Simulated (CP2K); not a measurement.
**A workflow on C2H4OSSi (SMILES O=CC([SiH3])=S)**

Aim: a structure relaxation (PM3), then a structure relaxation, then a band of images between two shapes (PM3) of C2H4OSSi. 

The calculation is run with CP2K 2026.2.

## 1. The system as given

The species is C2H4OSSi (9 atoms), meant as a singlet with charge 0. As SMILES, `O=CC([SiH3])=S`. The shape is that of a GFN2-xTB optimisation. This is one conformer, not always the lowest. The run starts from this shape.

Bond lengths: O1–C2 1.206 Å, C2–C3 1.464 Å, C3–Si4 1.909 Å, C3–S5 1.628 Å, C2–H6 1.104 Å, Si4–H7 1.460 Å, Si4–H8 1.459 Å, Si4–H9 1.459 Å. Some angles: O1–C2–C3 121.2°, C2–C3–Si4 113.9°, C2–C3–S5 119.6°, Si4–C3–S5 126.5°, O1–C2–H6 122.3°, C3–C2–H6 116.5°, C3–Si4–H7 105.9°, C3–Si4–H8 106.2°, C3–Si4–H9 106.6°, H7–Si4–H8 111.9°.

## 2. A structure relaxation at PM3 (run 1)

Input file molecule.pdb:

```
HETATM    1 O    MOL A   1      -0.650   1.014   1.583  1.00  0.00           O
HETATM    2 C    MOL A   1      -1.273   0.368   0.778  1.00  0.00           C
HETATM    3 C    MOL A   1      -0.602  -0.319  -0.327  1.00  0.00           C
HETATM    4 Si   MOL A   1       1.291  -0.072  -0.355  1.00  0.00          SI
HETATM    5 S    MOL A   1      -1.483  -1.180  -1.391  1.00  0.00           S
HETATM    6 H    MOL A   1      -2.371   0.263   0.829  1.00  0.00           H
HETATM    7 H    MOL A   1       1.781  -0.854  -1.487  1.00  0.00           H
HETATM    8 H    MOL A   1       1.511   1.358  -0.545  1.00  0.00           H
HETATM    9 H    MOL A   1       1.796  -0.577   0.917  1.00  0.00           H
END
```

Input file molecule.inp:

```
&GLOBAL
 PROJECT molecule
 RUN_TYPE GEO_OPT
 PRINT_LEVEL LOW
&END GLOBAL
&FORCE_EVAL
 METHOD Quickstep
 &DFT
  CHARGE 0
  MULTIPLICITY 1
  &QS
   METHOD PM3
   EPS_DEFAULT 1.0E-10
   &SE
    &COULOMB
     CUTOFF [angstrom] 50
     RC_RANGE [angstrom] 0
    &END COULOMB
    &EXCHANGE
     CUTOFF [angstrom] 50
     RC_RANGE [angstrom] 0
    &END EXCHANGE
   &END SE
  &END QS
  &POISSON
   PERIODIC NONE
   POISSON_SOLVER ANALYTIC
  &END POISSON
  &SCF
   SCF_GUESS ATOMIC
   EPS_SCF 1.0E-07
   MAX_SCF 150
   &DIAGONALIZATION
    ALGORITHM STANDARD
   &END DIAGONALIZATION
   &MIXING
    METHOD DIRECT_P_MIXING
    ALPHA 0.4
   &END MIXING
  &END SCF
  &PRINT
   &MOMENTS
    PERIODIC F
    REFERENCE COM
    MAX_MOMENT 1
   &END MOMENTS
   &MULLIKEN OFF
   &END MULLIKEN
   &HIRSHFELD OFF
   &END HIRSHFELD
  &END PRINT
 &END DFT
 &SUBSYS
  &CELL
   ABC [angstrom] 16.2 14.5 15.1
   PERIODIC NONE
  &END CELL
  &TOPOLOGY
   COORD_FILE_NAME molecule.pdb
   COORD_FILE_FORMAT PDB
   CONN_FILE_FORMAT OFF
   &CENTER_COORDINATES
   &END CENTER_COORDINATES
  &END TOPOLOGY
 &END SUBSYS
&END FORCE_EVAL
&MOTION
 &GEO_OPT
  OPTIMIZER BFGS
  MAX_ITER 100
  MAX_FORCE 4.5E-04
  RMS_FORCE 3.0E-04
 &END GEO_OPT
 &PRINT
  &TRAJECTORY
   &EACH
    GEO_OPT 1
   &END EACH
  &END TRAJECTORY
  &FORCES ON
   &EACH
    GEO_OPT 1
   &END EACH
  &END FORCES
  &RESTART OFF
  &END RESTART
  &RESTART_HISTORY OFF
  &END RESTART_HISTORY
 &END PRINT
&END MOTION
```

Launch:

```console
$ OMP_NUM_THREADS=1 cp2k.psmp -i molecule.inp > molecule.out 2>&1
```

The log of the run:

```text
CP2K| version string:                                       CP2K version 2026.2
[...]
 GLOBAL| Method name                                                        CP2K
[...]
 GLOBAL| Run type                                                        GEO_OPT
[...]
                             - Atoms:                                          9
[...]
                             - Spherical basis functions:                     24
[...]
 Number of electrons:                                                         28
[...]
     1 P_Mix/Diag. 0.40E+00    0.0     0.80331026       -25.2416664723 -2.52E+01
[...]
  *** SCF run converged in    24 steps ***
[...]
 ENERGY| Total FORCE_EVAL ( QS ) energy [hartree]            -31.190359545921993
[...]
 OPT| Step number                                                              0
[...]
 OPT| Total energy [hartree]                                      -31.1903595459
[...]
 OPT| Step number                                                             10
[...]
 OPT| Total energy [hartree]                                      -31.1987922724
[...]
 OPT| Step number                                                             11
[...]
 OPT| Total energy [hartree]                                      -31.1987930264
[...]
 ***                    GEOMETRY OPTIMIZATION COMPLETED                      ***
[...]
    19 DIIS/Diag.  0.87E-07    0.0     0.00000010       -31.1987930264 -5.68E-14
  *** SCF run converged in    19 steps ***
  Core-core repulsion energy [eV]:                           1723.82942177979203
  Core Hamiltonian energy [eV]:                             -1309.63800942133662
  Two-electron integral energy [eV]:                        -2526.30749052433839
  Electronic energy [eV]:                                   -2572.79175468350559
  Total energy [eV]:                                         -848.96233290371390
  Atomic reference energy [eV]:                               849.35801955220427
  Heat of formation [kcal/mol]:                                 9.12475160690939
[...]
 SE_DIPOLE| Moment [Debye]          0.09475763       0.09083284       0.13249052
 SE_DIPOLE| Derivative [a.u.]       0.00000000       0.00000000       0.00000000
 ENERGY| Total FORCE_EVAL ( QS ) energy [hartree]            -31.198793026440121
[...]
```

It took 0.62 s on 1 thread of Arm Neoverse V1, shared host.

The path in brief:

| step | energy from the first frame kept (eV) | largest force (eV/Å) |
| --- | --- | --- |
| 1 | 0.0000 | 1.7174 |
| 2 | -0.0712 | 0.4311 |
| 3 | -0.0769 | 0.1743 |
| 4 | -0.0791 | 0.0931 |
| 5 | -0.0801 | 0.1297 |
| 6 | -0.0808 | 0.1191 |
| 7 | -0.0815 | 0.0637 |
| 8 | -0.0820 | 0.0536 |
| 9 | -0.0821 | 0.0329 |
| 10 | -0.0822 | 0.0183 |
| 11 | -0.0822 | 0.0072 |
| 12 | -0.0822 | 0.0072 |

After the run. Bond lengths: O1–C2 1.208 Å, C2–C3 1.500 Å, C3–Si4 1.838 Å, C3–S5 1.545 Å, C2–H6 1.105 Å, Si4–H7 1.496 Å, Si4–H8 1.495 Å, Si4–H9 1.495 Å. Some angles: O1–C2–C3 123.0°, C2–C3–Si4 115.8°, C2–C3–S5 122.1°, Si4–C3–S5 122.1°, O1–C2–H6 120.8°, C3–C2–H6 116.3°, C3–Si4–H7 109.8°, C3–Si4–H8 110.4°, C3–Si4–H9 110.7°, H7–Si4–H8 108.8°.

## 3. A geometry optimisation at PM3 (run 2)

Input file molecule.pdb:

```
HETATM    1 O    MOL A   1      -2.110   1.212   0.574  1.00  0.00           O
HETATM    2 C    MOL A   1      -1.273   0.368   0.778  1.00  0.00           C
HETATM    3 C    MOL A   1      -0.602  -0.319  -0.327  1.00  0.00           C
HETATM    4 Si   MOL A   1       1.291  -0.072  -0.355  1.00  0.00          SI
HETATM    5 S    MOL A   1      -1.483  -1.180  -1.391  1.00  0.00           S
HETATM    6 H    MOL A   1      -0.973   0.070   1.797  1.00  0.00           H
HETATM    7 H    MOL A   1       1.781  -0.854  -1.487  1.00  0.00           H
HETATM    8 H    MOL A   1       1.511   1.358  -0.545  1.00  0.00           H
HETATM    9 H    MOL A   1       1.796  -0.577   0.917  1.00  0.00           H
END
```

Input file calc.inp:

```
&GLOBAL
  PROJECT_NAME calc
  RUN_TYPE GEO_OPT
  PRINT_LEVEL LOW
&END GLOBAL

! ionic moves
&MOTION
  &GEO_OPT
    OPTIMIZER BFGS
    MAX_ITER 100
    MAX_FORCE 4.5E-04
    RMS_FORCE 3.0E-04
  &END GEO_OPT
  &PRINT
    &TRAJECTORY
      &EACH
        GEO_OPT 1
      &END EACH
    &END TRAJECTORY
    &FORCES ON
      &EACH
        GEO_OPT 1
      &END EACH
    &END FORCES
    &RESTART OFF
    &END RESTART
    &RESTART_HISTORY OFF
    &END RESTART_HISTORY
  &END PRINT
&END MOTION

&FORCE_EVAL
  METHOD Quickstep
  &DFT
    &QS
      METHOD PM3
      EPS_DEFAULT 1.0E-10
      &SE
        &COULOMB
          CUTOFF [angstrom] 50
          RC_RANGE [angstrom] 0
        &END COULOMB
        &EXCHANGE
          CUTOFF [angstrom] 50
          RC_RANGE [angstrom] 0
        &END EXCHANGE
      &END SE
    &END QS
    &POISSON
      PERIODIC NONE
      POISSON_SOLVER ANALYTIC
    &END POISSON
    ! self-consistent field
    &SCF
      SCF_GUESS ATOMIC
      EPS_SCF 1.0E-07
      MAX_SCF 150
      &DIAGONALIZATION
        ALGORITHM STANDARD
      &END DIAGONALIZATION
      &MIXING
        METHOD DIRECT_P_MIXING
        ALPHA 0.4
      &END MIXING
    &END SCF
    &PRINT
      &MOMENTS
        PERIODIC F
        REFERENCE COM
        MAX_MOMENT 1
      &END MOMENTS
      &MULLIKEN OFF
      &END MULLIKEN
      &HIRSHFELD OFF
      &END HIRSHFELD
    &END PRINT
  &END DFT
  &SUBSYS
    ! box in angstrom
    &CELL
      ABC 15.9 14.5 15.3
      PERIODIC NONE
    &END CELL
    &TOPOLOGY
      COORD_FILE_NAME molecule.pdb
      COORD_FILE_FORMAT PDB
      CONN_FILE_FORMAT OFF
      &CENTER_COORDINATES
      &END CENTER_COORDINATES
    &END TOPOLOGY
  &END SUBSYS
&END FORCE_EVAL
```

Launch:

```console
$ OMP_NUM_THREADS=1 cp2k.psmp -i calc.inp -o calc.out
```

The log of the run:

```text
CP2K| version string:                                       CP2K version 2026.2
[...]
 GLOBAL| Method name                                                        CP2K
[...]
 GLOBAL| Run type                                                        GEO_OPT
[...]
                             - Atoms:                                          9
[...]
                             - Spherical basis functions:                     24
[...]
 Number of electrons:                                                         28
[...]
     1 P_Mix/Diag. 0.40E+00    0.0     0.80218986       -25.2450313012 -2.52E+01
[...]
  *** SCF run converged in    25 steps ***
[...]
 ENERGY| Total FORCE_EVAL ( QS ) energy [hartree]            -31.191602638219841
[...]
 OPT| Step number                                                              0
[...]
 OPT| Total energy [hartree]                                      -31.1916026382
[...]
 OPT| Step number                                                             23
[...]
 OPT| Total energy [hartree]                                      -31.2026133709
[...]
 OPT| Step number                                                             24
[...]
 OPT| Total energy [hartree]                                      -31.2026137144
[...]
 ***                    GEOMETRY OPTIMIZATION COMPLETED                      ***
[...]
    16 DIIS/Diag.  0.11E-06    0.0     0.00000009       -31.2026137144 -1.56E-13
  *** SCF run converged in    16 steps ***
  Core-core repulsion energy [eV]:                           1718.11813255748439
  Core Hamiltonian energy [eV]:                             -1309.72875278345714
  Two-electron integral energy [eV]:                        -2514.91135776898636
  Electronic energy [eV]:                                   -2567.18443166795032
  Total energy [eV]:                                         -849.06629911046571
  Atomic reference energy [eV]:                               849.35801955220427
  Heat of formation [kcal/mol]:                                 6.72723373325137
[...]
 SE_DIPOLE| Moment [Debye]         -2.05099694       0.82760966      -1.39855636
 SE_DIPOLE| Derivative [a.u.]       0.00000000       0.00000000       0.00000000
 ENERGY| Total FORCE_EVAL ( QS ) energy [hartree]            -31.202613714402922
[...]
```

Run time: 1 s. Hardware: 1 thread of Arm Neoverse V1, shared host.

Steps, from the record of the run:

| step | energy from the first frame kept (eV) | largest force (eV/Å) |
| --- | --- | --- |
| 1 | 0.0000 | 1.7034 |
| 2 | -0.0629 | 1.0376 |
| 3 | -0.0891 | 0.3706 |
| 4 | -0.0974 | 0.1887 |
| 5 | -0.1016 | 0.0906 |
| 6 | -0.1046 | 0.1789 |
| 7 | -0.1065 | 0.1628 |
| 8 | -0.1086 | 0.1126 |
| 9 | -0.1111 | 0.1111 |
| 10 | -0.1129 | 0.1191 |
| 11 | -0.1145 | 0.1193 |
| 12 | -0.1157 | 0.0698 |
| 13 | -0.1167 | 0.0705 |
| 14 | -0.1176 | 0.0974 |
| 15 | -0.1185 | 0.0998 |
| 16 | -0.1187 | 0.3082 |
| 17 | -0.1197 | 0.0561 |
| 18 | -0.1201 | 0.0440 |
| 19 | -0.1206 | 0.0394 |
| 20 | -0.1207 | 0.0281 |
| 21 | -0.1208 | 0.0181 |
| 22 | -0.1208 | 0.0162 |
| 23 | -0.1209 | 0.0098 |
| 24 | -0.1209 | 0.0059 |
| 25 | -0.1209 | 0.0059 |

After the run. Bond lengths: O1–C2 1.209 Å, C2–C3 1.488 Å, C3–Si4 1.844 Å, C3–S5 1.539 Å, C2–H6 1.104 Å, Si4–H7 1.495 Å, Si4–H8 1.493 Å, Si4–H9 1.493 Å. Some angles: O1–C2–C3 124.1°, C2–C3–Si4 109.7°, C2–C3–S5 127.1°, Si4–C3–S5 123.2°, O1–C2–H6 120.8°, C3–C2–H6 115.1°, C3–Si4–H7 110.8°, C3–Si4–H8 110.3°, C3–Si4–H9 109.4°, H7–Si4–H8 109.2°.

## 4. A band of images between two shapes at PM3 (band type D-NEB, end cart set, images 5, spring 0.01 Eh/bohr^2) (run 3)

Input file start.xyz:

```xyz
9

O      7.700944     8.394589     9.167966
C      7.120674     7.736062     8.338642
C      7.823718     7.038744     7.211986
Si     9.648236     7.253194     7.154555
S      7.062056     6.195229     6.165854
H      6.022592     7.618362     8.377307
H     10.213456     6.475554     6.008284
H      9.997676     8.695613     6.976389
H     10.277408     6.769483     8.421189
```

Input file end.xyz:

```xyz
9

O      6.337515     8.799006     8.170264
C      6.883510     7.728607     8.299607
C      7.503364     6.967169     7.180995
Si     9.318218     7.288946     7.139623
S      6.797600     6.000994     6.213322
H      6.964522     7.251568     9.291716
H      9.963954     6.549265     6.012755
H      9.581696     8.750328     6.981825
H      9.929856     6.845958     8.428092
```

Input file molecule.inp:

```
&GLOBAL
 PROJECT molecule
 RUN_TYPE BAND
 PRINT_LEVEL LOW
&END GLOBAL
&FORCE_EVAL
 METHOD QUICKSTEP
 &DFT
  &QS
   METHOD PM3
   EPS_DEFAULT 1.0E-10
   &SE
    &COULOMB
     CUTOFF [angstrom] 50
     RC_RANGE [angstrom] 0
    &END COULOMB
    &EXCHANGE
     CUTOFF [angstrom] 50
     RC_RANGE [angstrom] 0
    &END EXCHANGE
   &END SE
  &END QS
  &POISSON
   PERIODIC NONE
   POISSON_SOLVER ANALYTIC
  &END POISSON
  &SCF
   SCF_GUESS ATOMIC
   EPS_SCF 1.0E-07
   MAX_SCF 150
   &DIAGONALIZATION
    ALGORITHM STANDARD
   &END DIAGONALIZATION
   &MIXING
    METHOD DIRECT_P_MIXING
    ALPHA 0.4
   &END MIXING
  &END SCF
  &PRINT
   &MULLIKEN OFF
   &END MULLIKEN
   &HIRSHFELD OFF
   &END HIRSHFELD
  &END PRINT
 &END DFT
 &SUBSYS
  &CELL
   ABC 16.3 14.8 15.3
   PERIODIC NONE
  &END CELL
  &TOPOLOGY
   COORD_FILE_NAME start.xyz
   COORD_FILE_FORMAT XYZ
  &END TOPOLOGY
 &END SUBSYS
&END FORCE_EVAL
&MOTION
 &BAND
  BAND_TYPE D-NEB
  NUMBER_OF_REPLICA 5
  K_SPRING 0.01
  ROTATE_FRAMES T
  ALIGN_FRAMES T
  &CONVERGENCE_CONTROL
   MAX_FORCE 0.001
   RMS_FORCE 0.0007
   MAX_DR 0.005
   RMS_DR 0.003
  &END CONVERGENCE_CONTROL
  &OPTIMIZE_BAND
   OPT_TYPE DIIS
   &DIIS
    MAX_STEPS 100
    N_DIIS 3
    NO_LS T
    STEPSIZE 1.0
    MAX_STEPSIZE 2.0
   &END DIIS
  &END OPTIMIZE_BAND
  &REPLICA
   COORD_FILE_NAME start.xyz
  &END REPLICA
  &REPLICA
   COORD_FILE_NAME end.xyz
  &END REPLICA
  &PROGRAM_RUN_INFO
   INITIAL_CONFIGURATION_INFO T
  &END PROGRAM_RUN_INFO
  &CONVERGENCE_INFO ON
  &END CONVERGENCE_INFO
 &END BAND
 &PRINT
  &RESTART OFF
  &END RESTART
  &RESTART_HISTORY OFF
  &END RESTART_HISTORY
 &END PRINT
&END MOTION
```

Launch:

```console
$ OMP_NUM_THREADS=1 cp2k.psmp -i molecule.inp > molecule.out 2>&1
```

The log of the run:

```text
CP2K| version string:                                       CP2K version 2026.2
 CP2K| Input file name                                              molecule.inp

[... 316 lines left out ...]
 BAND TOTAL ENERGY [au]        =                             -155.99953972058802
[... 305 lines left out ...]
 BAND TOTAL ENERGY [au]        =                             -156.00263877321839
[... 305 lines left out ...]
 BAND TOTAL ENERGY [au]        =                             -156.00279711584415
[... 305 lines left out ...]
 BAND TOTAL ENERGY [au]        =                             -156.00286122286917
[... 305 lines left out ...]
 BAND TOTAL ENERGY [au]        =                             -156.00281989986556
[... 305 lines left out ...]
 BAND TOTAL ENERGY [au]        =                             -156.00292912239695
[... 8 lines left out ...]
 dump_neb_final: Band task not yet converged, writing XYZ trajectory anyway:
  molecule-FINAL-1.xyz

 dump_neb_final: Done!

 MEMORY| Estimated peak process memory [MiB]                                 146

 -------------------------------------------------------------------------------
 -                                                                             -
 -                                T I M I N G                                  -
 -                                                                             -
 -------------------------------------------------------------------------------
 SUBROUTINE                       CALLS  ASD         SELF TIME        TOTAL TIME
                                MAXIMUM       AVERAGE  MAXIMUM  AVERAGE  MAXIMUM
 CP2K                                 1  1.0    0.002    0.002   19.564   19.564
 neb                                  1  2.0   19.542   19.542   19.556   19.556
 -------------------------------------------------------------------------------

 -------------------------------------------------------------------------------
```

It took 20 s on 1 thread of Arm Neoverse V1, shared host.

No converged result was reached.

## 5. Summary of results

```
                           quantity                      value
run 1, PM3: total energy at the end               -31.19879 Eh
          run 1, PM3: dipole moment                     0.19 D
      run 1, PM3: heat of formation               9.1 kcal/mol
run 2, PM3: total energy at the end               -31.20261 Eh
          run 2, PM3: dipole moment                     2.62 D
      run 2, PM3: heat of formation               6.7 kcal/mol
                         run 3, PM3  no result (not converged)
```

**Reading.** The optimisation (run 1, PM3) took 11 steps. The optimisation (run 2, PM3) took 24 steps. 1 of the 3 runs gave no usable result.
